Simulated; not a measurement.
# C10H7O: the cost of one run

Method: the levels named in each step.

### Step 1. The starting structure

Bond lengths (14 of 19 bonds, heavy atoms first): O1–C2 1.236 Å, C2–C3 1.459 Å, C3–C4 1.348 Å, C4–C5 1.428 Å, C5–C6 1.396 Å, C6–C7 1.379 Å, C7–C8 1.401 Å, C8–C9 1.368 Å, C5–C10 1.430 Å, C9–C10 1.420 Å, C2–C11 1.443 Å, C10–C11 1.387 Å, C3–H12 1.080 Å, C4–H13 1.082 Å. Angles (14 of 30 angles, heavy atoms first): O1–C2–C3 122.1°, O1–C2–C11 122.1°, C3–C2–C11 115.8°, C2–C3–C4 121.8°, C3–C4–C5 121.8°, C4–C5–C6 122.2°, C4–C5–C10 118.6°, C6–C5–C10 119.2°, C5–C6–C7 120.8°, C6–C7–C8 120.4°, C7–C8–C9 120.3°, C8–C9–C10 120.8°, C5–C10–C9 118.5°, C5–C10–C11 119.7°.

Structure file:

```xyz
18

O    -2.9896   -1.5788   -0.2872
C    -2.0075   -0.8374   -0.1706
C    -2.1394    0.6088   -0.0325
C    -1.0632    1.4115    0.0919
C     0.2660    0.8905    0.0976
C     1.3865    1.7130    0.2229
C     2.6576    1.1794    0.2293
C     2.8468   -0.2037    0.1094
C     1.7709   -1.0382   -0.0189
C     0.4482   -0.5216   -0.0302
C    -0.6581   -1.3480   -0.1619
H    -3.1447    1.0025   -0.0362
H    -1.1832    2.4819    0.1926
H     1.2455    2.7803    0.3163
H     3.5157    1.8274    0.3267
H     3.8491   -0.6050    0.1185
H     1.9055   -2.1056   -0.1123
H    -0.5338   -2.4168   -0.2629
```

### Step 2. A rough first relaxation, PBE-D4/def2-SVPD

File input.yaml:

```yaml
crystal:
  periodic: [false, false, false]
  atoms:
    - { symbol: O, position_ang: [-2.98959, -1.57877, -0.28717] }
    - { symbol: C, position_ang: [-2.00749, -0.83743, -0.17063] }
    - { symbol: C, position_ang: [-2.13936, 0.60881, -0.03248] }
    - { symbol: C, position_ang: [-1.06323, 1.41145, 0.09192] }
    - { symbol: C, position_ang: [0.26598, 0.89054, 0.09764] }
    - { symbol: C, position_ang: [1.38655, 1.71301, 0.22292] }
    - { symbol: C, position_ang: [2.65759, 1.17939, 0.22926] }
    - { symbol: C, position_ang: [2.84682, -0.20369, 0.1094] }
    - { symbol: C, position_ang: [1.77092, -1.03818, -0.01894] }
    - { symbol: C, position_ang: [0.44822, -0.52159, -0.03017] }
    - { symbol: C, position_ang: [-0.65808, -1.34804, -0.16193] }
    - { symbol: H, position_ang: [-3.14472, 1.00248, -0.03616] }
    - { symbol: H, position_ang: [-1.18317, 2.48191, 0.19263] }
    - { symbol: H, position_ang: [1.24553, 2.78033, 0.3163] }
    - { symbol: H, position_ang: [3.5157, 1.82736, 0.32673] }
    - { symbol: H, position_ang: [3.84914, -0.60498, 0.11849] }
    - { symbol: H, position_ang: [1.90553, -2.10562, -0.11231] }
    - { symbol: H, position_ang: [-0.53381, -2.4168, -0.26286] }
total_charge: -1
basis:
  gaussian: { orbitals: def2-SVPD }
hamiltonian:
  xc: pbe
  dispersion: d4
relax:
  f_tol: 0.03
  max_steps: 200
```

Launch:

```console
$ dft run input.yaml --threads 8 --pin off --max-ram 22528MiB --backend cpu --events-out ev --progress --plain --runs-dir out
```

What time and memory should one allow on 8 threads of Intel Xeon Platinum 8488C (Sapphire Rapids), shared host?

About 17 s, with a peak of 0.55 GiB.
